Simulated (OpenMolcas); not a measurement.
# Dy²⁺ among point charges: CASSCF levels and susceptibility

Aim: the splitting of the states of Dy²⁺ in the field of 7 point charges, its lowest levels with spin-orbit coupling and its magnetic susceptibility.

Method: state-averaged CASSCF, spin-orbit coupling by RASSI with atomic mean-field integrals. Code: OpenMolcas 26.06.

## 1. What is computed

```
Species                           : Dy²⁺ (dysprosium, Z = 66, 64 electrons)
Basis                             : ANO-RCC-VDZP [7s6p4d2f1g], 68 functions
Scalar Hamiltonian                : DKH2, point nucleus
Inactive shells                   : 1s 2s 2p 3s 3p 3d 4s 4p 4d 5s 5p
Active space                      : 10 electrons in 7 orbitals (4f)
Some configurations of this space : 4f¹⁰
Orbitals                          : optimised for the highest spin of each parity, averaged over all roots
```

The outer shells:

4f10
```
4f [↑↓][↑↓][↑↓][↑ ][↑ ][↑ ][↑ ]
```

The ion sits among 7 point charges of -2 e arranged as a pentagonal bipyramid (D5h), 2.9 Å from the ion, with the axial distance 3.422 Å.

Each step is its own input file, run in one work folder so that later steps find the files of earlier ones. Labels, J, g values, rates, χT and fits are worked out afterwards by a script from the matrices that RASSI stores.

## 2. Basis and integrals

The input, a.inp:

```
&GATEWAY
Coord
1

Dy 0.0 0.0 0.0
Basis=ANO-RCC-VDZP
Group=NoSym
NoMove
AngMom=0.0 0.0 0.0
AMFI
XField
7 Angstrom 0
2.900000 0.000000 0.000000 -2.000000
0.896149 2.758064 0.000000 -2.000000
-2.346149 1.704577 0.000000 -2.000000
-2.346149 -1.704577 0.000000 -2.000000
0.896149 -2.758064 0.000000 -2.000000
0.000000 0.000000 3.422000 -2.000000
0.000000 0.000000 -3.422000 -2.000000
&SEWARD
```

Started as:

```
$ OMP_NUM_THREADS=1 MOLCAS_MEM=2252 MOLCAS_PROJECT=a pymolcas a.inp > a.log
```

Standard output:

```text
Basis set label: DY.ANO-RCC...7S6P4D2F1G.

      Electronic valence basis set:
      ------------------
      Associated Effective Charge  66.000000 au
      Associated Actual Charge     66.000000 au
      Nuclear Model: Point charge

      Shell  nPrim  nBasis  Cartesian Spherical Contaminant
         s      25       7        X
         p      22       6        X
         d      15       4                 X
         f      11       2                 X
         g       4       1                 X
                  Relativistic Douglas-Kroll-Hess integrals:
                    - DKH order of Hamiltonian: 2
                    - DKH order of Properties : 0
                  Atomic mean-field integrals
```

## 3. CASSCF: quintets, 35 roots

The input, a.inp:

```
&RASSCF
FileOrb=start.orb
Symmetry=1
Spin=5
nActEl=10 0 0
Inactive=27
Ras2=7
CIRoot=35 35 1
SDav=35
CIMx=300
Iter=120 100
PrWF=0.3
OrbListing=Nothing
MaxOrb=0
>>> COPY $Project.JobIph JOB001
```

Started as:

```
$ OMP_NUM_THREADS=1 MOLCAS_MEM=2252 MOLCAS_PROJECT=a pymolcas a.inp > a.log
```

start.orb holds the contracted functions of the basis, ordered by shell, or the orbitals of the step before.

Standard output, cut to the lines that bear on the results:

```text
[...]
      Number of active orbitals                  7
[...]
      Spin quantum number                      2.0
[...]
      Active orbitals                            7
[...]
      Number of CSFs                            35
      Number of root(s) required                35
[...]
      Convergence after 22 iterations
[...]
      Natural orbitals and occupation numbers for root  1
      sym 1:   1.163491   1.680212   1.259452   1.793687   1.163491   1.680212   1.259452
      Natural orbitals and occupation numbers for root  2
      sym 1:   1.215160   1.784840   1.588503   1.587536   1.035132   1.411497   1.377331
      Natural orbitals and occupation numbers for root  3
      sym 1:   1.035132   1.411497   1.377331   1.784840   1.587536   1.588503   1.215160
::    RASSCF root number  1 Total energy: -12150.66203750
::    RASSCF root number  2 Total energy: -12150.66190676
::    RASSCF root number  3 Total energy: -12150.66190676
[...]
::    RASSCF root number 27 Total energy: -12150.54311873
::    RASSCF root number 28 Total energy: -12150.54284356
::    RASSCF root number 29 Total energy: -12150.54284356
::    RASSCF root number 30 Total energy: -12150.54272342
```

## 4. Reference wave functions, triplets, 162 roots

The input, a.inp:

```
&RASSCF
FileOrb=start.orb
Symmetry=1
Spin=3
nActEl=10 0 0
Inactive=27
Ras2=7
CIRoot=162 162 1
SDav=210
CIMx=300
Iter=120 100
PrWF=0.3
OrbListing=Nothing
MaxOrb=0
CIOnly
>>> COPY $Project.JobIph JOB002
```

Started as:

```
$ OMP_NUM_THREADS=1 MOLCAS_MEM=2252 MOLCAS_PROJECT=a pymolcas a.inp > a.log
```

Standard output, cut to the lines that bear on the results:

```text
[...]
      Number of active orbitals                  7
[...]
      Spin quantum number                      1.0
[...]
      Active orbitals                            7
[...]
      Number of CSFs                           210
      Number of root(s) required               162
[...]
      Natural orbitals and occupation numbers for root  1
      sym 1:   1.390727   1.424417   1.478146   1.413471   1.478146   1.424367   1.390727
      Natural orbitals and occupation numbers for root  2
      sym 1:   1.390727   1.424367   1.478146   1.413471   1.478146   1.424417   1.390727
      Natural orbitals and occupation numbers for root  3
      sym 1:   1.395369   1.453247   1.395789   1.511214   1.395765   1.453247   1.395369
::    RASSCF root number  1 Total energy: -12150.57241502
::    RASSCF root number  2 Total energy: -12150.57241502
::    RASSCF root number  3 Total energy: -12150.57223383
[...]
::    RASSCF root number 27 Total energy: -12150.53861563
::    RASSCF root number 28 Total energy: -12150.53851198
::    RASSCF root number 29 Total energy: -12150.53851198
::    RASSCF root number 30 Total energy: -12150.53833832
```

CIOnly: the orbitals of an earlier block are kept, and only the CI is solved.

## 5. CASSCF: singlets, 162 roots

The input, a.inp:

```
&RASSCF
FileOrb=start.orb
Symmetry=1
Spin=1
nActEl=10 0 0
Inactive=27
Ras2=7
CIRoot=162 162 1
SDav=196
CIMx=300
Iter=120 100
PrWF=0.3
OrbListing=Nothing
MaxOrb=0
CIOnly
>>> COPY $Project.JobIph JOB003
```

Standard output, cut to the lines that bear on the results:

```text
[...]
      Number of active orbitals                  7
[...]
      Spin quantum number                      0.0
[...]
      Active orbitals                            7
[...]
      Number of CSFs                           196
      Number of root(s) required               162
[...]
      Natural orbitals and occupation numbers for root  1
      sym 1:   1.214906   1.499753   1.355716   1.859211   1.499753   1.355716   1.214946
      Natural orbitals and occupation numbers for root  2
      sym 1:   1.214946   1.499753   1.355716   1.859211   1.499753   1.355716   1.214906
      Natural orbitals and occupation numbers for root  3
      sym 1:   1.310763   1.322445   1.809873   1.113842   1.809873   1.322442   1.310763
::    RASSCF root number  1 Total energy: -12150.52007995
::    RASSCF root number  2 Total energy: -12150.52007995
::    RASSCF root number  3 Total energy: -12150.51931823
[...]
::    RASSCF root number 27 Total energy: -12150.48967205
::    RASSCF root number 28 Total energy: -12150.48817899
::    RASSCF root number 29 Total energy: -12150.48817899
::    RASSCF root number 30 Total energy: -12150.48715400
```

CIOnly: the orbitals of an earlier block are kept, and only the CI is solved.

## 6. RASSI: spin-orbit coupling between the states

The input, a.inp:

```
&RASSI
NrOfJobIphs=3 33 106 31
1 2 3 4 5 6 7 8 9 10 11 12 13 14 15 16 17 18 19 20 21 22 23 24 25 26 27
28 29 30 31 32 33
1 2 3 4 5 6 7 8 9 10 11 12 13 14 15 16 17 18 19 20 21 22 23 24 25 26 27
28 29 30 31 32 33 34 35 36 37 38 39 40 41 42 43 44 45 46 47 48 49 50 51
52 53 54 55 56 57 58 59 60 61 62 63 64 65 66 67 68 69 70 71 72 73 74 75
76 77 78 79 80 81 82 83 84 85 86 87 88 89 90 91 92 93 94 95 96 97 98 99
100 101 102 103 104 105 106
1 2 3 4 5 6 7 8 9 10 11 12 13 14 15 16 17 18 19 20 21 22 23 24 25 26 27
28 29 30 31
IphNames
JOB001
JOB002
JOB003
EJob
SpinOrbit
DIPRint=1.0
SOCoupling=1000.0
Subsets=2
Property=9
'ANGMOM' 1 'ANGMOM' 2 'ANGMOM' 3 'MLTPL  1' 1 'MLTPL  1' 2 'MLTPL  1' 3
'AMFI' 1 'AMFI' 2 'AMFI' 3
SOProperty=3
'ANGMOM' 1 'ANGMOM' 2 'ANGMOM' 3
```

Started as:

```
$ OMP_NUM_THREADS=1 MOLCAS_MEM=2252 MOLCAS_PROJECT=a pymolcas a.inp > a.log
```

Standard output:

```text
SPIN-FREE ENERGIES:
  (Shifted by EMIN (a.u.) =     -12150.6620375032)

 SF State       Relative EMIN(au)   Rel lowest level(eV)    D:o, cm**(-1)      L_eff

     1             0.0000000000        0.0000000000              0.0000         6.0
     2             0.0001307472        0.0035578119             28.6957         6.0
     3             0.0001307472        0.0035578119             28.6957         6.0
     4             0.0005010483        0.0136342177            109.9674         6.0
     5             0.0005010483        0.0136342177            109.9674         6.0
     6             0.0010461678        0.0284676754            229.6073         6.0
     7             0.0010461678        0.0284676754            229.6073         6.0
     8             0.0016656087        0.0453235225            365.5589         6.0
     9             0.0016656087        0.0453235225            365.5589         6.0
    10             0.0022400030        0.0609535873            491.6238         6.0
    11             0.0022404244        0.0609650546            491.7163         6.0
    12             0.0026572399        0.0723071818            583.1968         6.0
    13             0.0026572399        0.0723071818            583.1968         6.0
    14             0.0735086509        2.0002722923          16133.2841         3.0
    15             0.0735086509        2.0002722923          16133.2841         3.0
    16             0.0759091934        2.0655943817          16660.1422         0.0
    17             0.0759700849        2.0672513221          16673.5064         3.0
    18             0.0759700849        2.0672513221          16673.5064         3.0
    19             0.0772132098        2.1010784753          16946.3408         3.0
    20             0.0772132098        2.1010784753          16946.3408         3.0
    21             0.0776486411        2.1129271647          17041.9069         3.0
    34             0.0896224862        2.4387520887          19669.8621         7.0
    35             0.0896224862        2.4387520887          19669.8621         7.0
    36             0.0898036774        2.4436825514          19709.6290         7.0
    37             0.0898036774        2.4436825514          19709.6290         7.0
    38             0.0899111845        2.4466079681          19733.2241         7.0
    39             0.0899121802        2.4466350647          19733.4426         7.0
    40             0.0899750721        2.4483464394          19747.2458         7.0
    41             0.0899750721        2.4483464394          19747.2458         7.0
    42             0.0900109963        2.4493239880          19755.1302         7.0
    43             0.0900109963        2.4493239880          19755.1302         7.0
    44             0.0900300244        2.4498417680          19759.3064         7.0
    45             0.0900300244        2.4498417680          19759.3064         7.0
    46             0.0900387721        2.4500798050          19761.2263         7.0
    47             0.0900387721        2.4500798050          19761.2263         7.0
    48             0.0900412252        2.4501465579          19761.7647         7.0
    49             0.1133389195        3.0841091165          24875.0176         5.0
    50             0.1134481308        3.0870809069          24898.9867         5.0
    51             0.1134481308        3.0870809069          24898.9867         5.0
    52             0.1138124661        3.0969949739          24978.9490         5.0
Eigenvalues of complex Hamiltonian:
   -----------------------------------
  (Shifted by EMIN (a.u.) =     -12150.6620375032)

 SO State       Relative EMIN(au)   Rel lowest level(eV)    D:o, cm**(-1)     J-value

     1            -0.0298888684        0.0000000000              0.0000         8.0
     2            -0.0298276132        0.0016668365             13.4439         7.9
     3            -0.0298276133        0.0016668360             13.4439         7.9
     4            -0.0296485848        0.0065384474             52.7361         7.8
     5            -0.0296485848        0.0065384474             52.7361         7.8
     6            -0.0293661211        0.0142246786            114.7298         7.5
     7            -0.0293661211        0.0142246778            114.7298         7.5
     8            -0.0290043611        0.0240686689            194.1269         7.0
     9            -0.0290043611        0.0240686689            194.1269         7.0
    10            -0.0285970109        0.0351532324            283.5299         6.4
    11            -0.0285969668        0.0351544334            283.5396         6.4
    12            -0.0281857632        0.0463438527            373.7884         5.5
    13            -0.0281857632        0.0463438527            373.7884         5.5
    14            -0.0278172258        0.0563722652            454.6730         4.3
    15            -0.0278172258        0.0563722652            454.6730         4.3
    16            -0.0275377122        0.0639782176            516.0191         2.4
    17            -0.0275377122        0.0639782176            516.0191         2.4
    18            -0.0104244143        0.5296547787           4271.9539         7.0
    19            -0.0103629175        0.5313281904           4285.4509         6.9
    20            -0.0103629175        0.5313281912           4285.4509         6.9
    21            -0.0101821969        0.5362458494           4325.1145         6.7
    22            -0.0101821969        0.5362458494           4325.1145         6.7
    23            -0.0098941196        0.5440848323           4388.3401         6.4
    24            -0.0098941196        0.5440848315           4388.3401         6.4
    25            -0.0095202699        0.5542577989           4470.3906         5.8
    26            -0.0095202699        0.5542577989           4470.3906         5.8
    27            -0.0090942294        0.5658509532           4563.8957         5.1
    28            -0.0090940160        0.5658567599           4563.9426         5.1
    29            -0.0086620008        0.5776124920           4658.7589         4.0
    30            -0.0086620008        0.5776124920           4658.7589         4.0
    31            -0.0082802827        0.5879995700           4742.5364         2.2
    32            -0.0082802827        0.5879995700           4742.5364         2.2
    33             0.0039461019        0.9206964444           7425.9176         6.0
    34             0.0040160661        0.9226002677           7441.2730         5.9
    35             0.0040160661        0.9226002682           7441.2730         5.9
    36             0.0042249812        0.9282851360           7487.1246         5.7
    37             0.0042249812        0.9282851358           7487.1245         5.7
    38             0.0045657741        0.9375585840           7561.9200         5.3
    39             0.0045657741        0.9375585833           7561.9199         5.3
    40             0.0050147272        0.9497752214           7660.4538         4.6
    41             0.0050147272        0.9497752214           7660.4538         4.6
Weights of the five most important spin-orbit-free states for each spin-orbit state.

 SO State  Total energy (au)           Spin-free states, spin, and weights
 -------------------------------------------------------------------------------------------------------
    1        -0.029889       1 2.0  0.4144    2 2.0  0.2340    3 2.0  0.2340    5 2.0  0.0353    4 2.0  0.0353
    2        -0.029828       3 2.0  0.4302    1 2.0  0.3134    4 2.0  0.0797    5 2.0  0.0797    2 2.0  0.0333
    3        -0.029828       2 2.0  0.4302    1 2.0  0.3134    5 2.0  0.0797    4 2.0  0.0797    3 2.0  0.0333
    4        -0.029649       5 2.0  0.2586    3 2.0  0.1930    2 2.0  0.1930    1 2.0  0.1146    4 2.0  0.0895
    5        -0.029649       4 2.0  0.2586    3 2.0  0.1930    2 2.0  0.1930    1 2.0  0.1146    5 2.0  0.0895
    6        -0.029366       7 2.0  0.2764    4 2.0  0.2197    5 2.0  0.2197    3 2.0  0.0915    2 2.0  0.0915
    7        -0.029366       6 2.0  0.2764    5 2.0  0.2197    4 2.0  0.2197    3 2.0  0.0915    2 2.0  0.0915
    8        -0.029004       7 2.0  0.2306    6 2.0  0.2306    4 2.0  0.1374    5 2.0  0.1374    8 2.0  0.0970
    9        -0.029004       7 2.0  0.2306    6 2.0  0.2306    4 2.0  0.1374    5 2.0  0.1374    9 2.0  0.0970
   10        -0.028597       8 2.0  0.2206    9 2.0  0.2206    7 2.0  0.1962    6 2.0  0.1962   10 2.0  0.1125
   11        -0.028597       9 2.0  0.2206    8 2.0  0.2206    7 2.0  0.1962    6 2.0  0.1962   11 2.0  0.1125
   12        -0.028186       9 2.0  0.2696    8 2.0  0.2696   10 2.0  0.1844   11 2.0  0.1844   13 2.0  0.0218
```

These steps: 87 s of run time, 1 thread of Arm Neoverse V1, shared host.

Spin-free states:

| state | degeneracy | E (cm-1) | free-ion L (%) |
| --- | --- | --- | --- |
| quintet | 1 | 0 | I (100) |
| quintet | 2 | 29 | I (100) |
| quintet | 2 | 110 | I (100) |
| quintet | 2 | 230 | I (100) |
| quintet | 2 | 366 | I (100) |
| quintet | 2 | 492 | I (100) |
| quintet | 2 | 583 | I (100) |
| quintet | 2 | 16133 | F (99) |
| quintet | 1 | 16660 | S (100) |
| quintet | 2 | 16674 | F (99) |
| quintet | 2 | 16946 | F (100) |
| quintet | 1 | 17042 | F (100) |
| triplet | 2 | 19670 | K (100) |
| triplet | 2 | 19710 | K (100) |
| triplet | 2 | 19733 | K (100) |
| triplet | 2 | 19747 | K (100) |
| triplet | 2 | 19755 | K (100) |
| triplet | 2 | 19759 | K (100) |
| triplet | 2 | 19761 | K (100) |
| triplet | 1 | 19762 | K (100) |
| triplet | 1 | 24875 | H (100) |
| triplet | 2 | 24899 | H (99) |
| triplet | 2 | 24979 | H (98) |
| triplet | 2 | 25128 | H (98) |

With spin-orbit coupling:

```tsv
E (cm-1)	Degeneracy	2S+1	J	abs mJ (%)	g
0.0	1	5	8.00	0 (100)	
13.4	2	5	8.00	1 (100)	0.00 0.00 2.52
52.7	2	5	8.00	2 (100)	0.00 0.00 5.03
114.7	2	5	8.00	3 (100)	0.00 0.00 7.54
194.1	2	5	8.00	4 (100)	0.00 0.00 10.03
283.5	2	5	8.00	5 (100)	0.00 0.00 12.50
373.8	2	5	8.00	6 (100)	0.00 0.00 14.97
454.7	2	5	8.00	7 (100)	0.00 0.00 17.44
516.0	2	5	8.00	8 (100)	0.00 0.00 19.91
4272	1	5	7.00	0 (100)	
4285	2	5	7.00	1 (100)	0.00 0.00 2.40
4325	2	5	7.00	2 (100)	0.00 0.00 4.78
4388	2	5	7.00	3 (100)	0.00 0.00 7.14
4470	2	5	7.00	4 (100)	0.00 0.00 9.48
4564	2	5	7.00	5 (100)	0.00 0.00 11.80
4659	2	5	7.00	6 (100)	0.00 0.00 14.11
4743	2	5	7.00	7 (100)	0.00 0.00 16.44
7426	1	5	6.00	0 (100)	
7441	2	5	6.00	1 (100)	0.00 0.00 2.21
7487	2	5	6.00	2 (100)	0.00 0.00 4.39
7562	2	5	6.00	3 (100)	0.00 0.00 6.52
7660	2	5	6.00	4 (100)	0.00 0.00 8.62
7771	2	5	6.00	5 (100)	0.00 0.00 10.71
7877	2	5	6.00	6 (100)	0.00 0.00 12.82
```

The table of states holds 24 of 94 computed; the rest, higher up, is left out. Principal g values are given for doublets only; a zero marks a field direction without first-order Zeeman splitting.

Powder χT (cm³ K/mol): 2.89 at 2 K, 6.84 at 5 K, 10.15 at 10 K, 11.98 at 20 K, 13.18 at 50 K, 13.61 at 100 K, 13.76 at 150 K, 13.83 at 200 K, 13.87 at 250 K, 13.90 at 300 K.

Stevens parameters of the J = 8 multiplet, 516 cm⁻¹ wide (cm⁻¹): B20 = 2.764e+00, B40 = -2.382e-03, B60 = 4.705e-07.

Orbitals of the lowest block (energies include the constant potential of the surroundings):

```
shell     space  energy (hartree)  mean occupation  ⟨r²⟩ (bohr²)
   1s  inactive        -1981.8356            2.000      0.000576
   2s  inactive         -333.1184            2.000       0.00943
   2p  inactive         -295.9331            6.000       0.00764
   3s  inactive          -74.5631            2.000        0.0624
   3p  inactive          -62.8426            6.000        0.0626
   3d  inactive          -47.3948           10.000        0.0527
   4s  inactive          -14.0831            2.000         0.318
   4p  inactive          -10.1152            6.000         0.359
   4d  inactive           -4.5223           10.000         0.436
   4f      RAS2                             10.000         0.888
   5s  inactive           -0.2397            2.000          2.00
   5p  inactive            0.7890            6.000          2.75
```

## 7. Summary of results

```
                                            quantity                                value
                                              method                               CASSCF
                              spin-free ground state  quintet, 1-fold in its orbital part
first state of the same spin within the active space                 quintet at 28.7 cm⁻¹
                                        lowest level                               1-fold
                                          next level                            13.4 cm⁻¹
                                         χT at 300 K                      13.90 cm³ K/mol
                           effective moment at 300 K                             10.54 μB
```

What this shows: The spin-free ground state (quintet) comes to 100 % from free-ion I terms and keeps the highest spin of the shell. The triplets, singlets rest on orbitals optimised for another spin in at least one step, which raises them against the optimised states. Not all states of the active space went into the spin-orbit step. High states of lower spin are left out of the spin-orbit mixing, and CASSCF puts spin-flip levels too high. This is an electrostatic model: the charges have no orbitals.
